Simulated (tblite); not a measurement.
# C7H10OS: the cost of one run

The runs use tblite 0.8.0 and PySCF 2.14.0, with density-fitted response routines of our own; the level of theory stands in each step. All values are computed, except where a source is named. Atoms are numbered from 0 throughout.

## Step 1: The starting structure

19 atoms, charge 0, multiplicity 1; geometry from: force field or distance geometry start.

Bonds of the start (Å): C0–C1 1.32, C1–C2 1.47, C2–C3 1.49, C3–C4 1.32, C4–S5 1.77, S5–O6 1.53, S5–C7 1.80, C7–C8 1.50, C8–C2 1.49, C0–H9 1.08, C0–H10 1.08, C1–H11 1.10, C2–H12 1.11, C3–H13 1.10, C4–H14 1.10, C7–H15 1.14, C7–H16 1.12, C8–H17 1.10, C8–H18 1.11.

## Step 2: Relaxing the molecule with GFN2-xTB

The job: settings as JSON, then the geometry in Å.

```
{"job": {"kind": "relax", "xc": "GFN2-xTB", "basis": "xTB"}, "charge": 0, "multiplicity": 1}
C      2.687500    -0.998700    -0.783300
C      1.814000    -0.500200     0.066900
C      0.445800    -0.064100    -0.265100
C      0.326800     1.408400    -0.067900
C     -0.825500     2.038300     0.088300
S     -2.331300     1.116200     0.015600
O     -3.132700     1.420500    -1.247800
C     -1.931500    -0.632200     0.097600
C     -0.517400    -0.879300     0.528100
H      2.489200    -1.140100    -1.837900
H      3.658600    -1.285600    -0.399800
H      2.115000    -0.410400     1.122200
H      0.300500    -0.312600    -1.337100
H      1.239300     2.014100    -0.016300
H     -0.810600     3.131900     0.233600
H     -2.677000    -1.111500     0.812300
H     -2.131400    -1.066500    -0.914200
H     -0.420800    -0.770900     1.618300
H     -0.308200    -1.948100     0.294300
```

Command:

```
$ OMP_NUM_THREADS=1 python probes_run.py task.json out
```

The driver reads the jobs from task.json and runs them one after another.

Q: Estimate the wall time and peak memory of this first job on 1 thread of Arm Neoverse N1, shared host.

About 1.4 s, with a peak of 0.18 GiB.
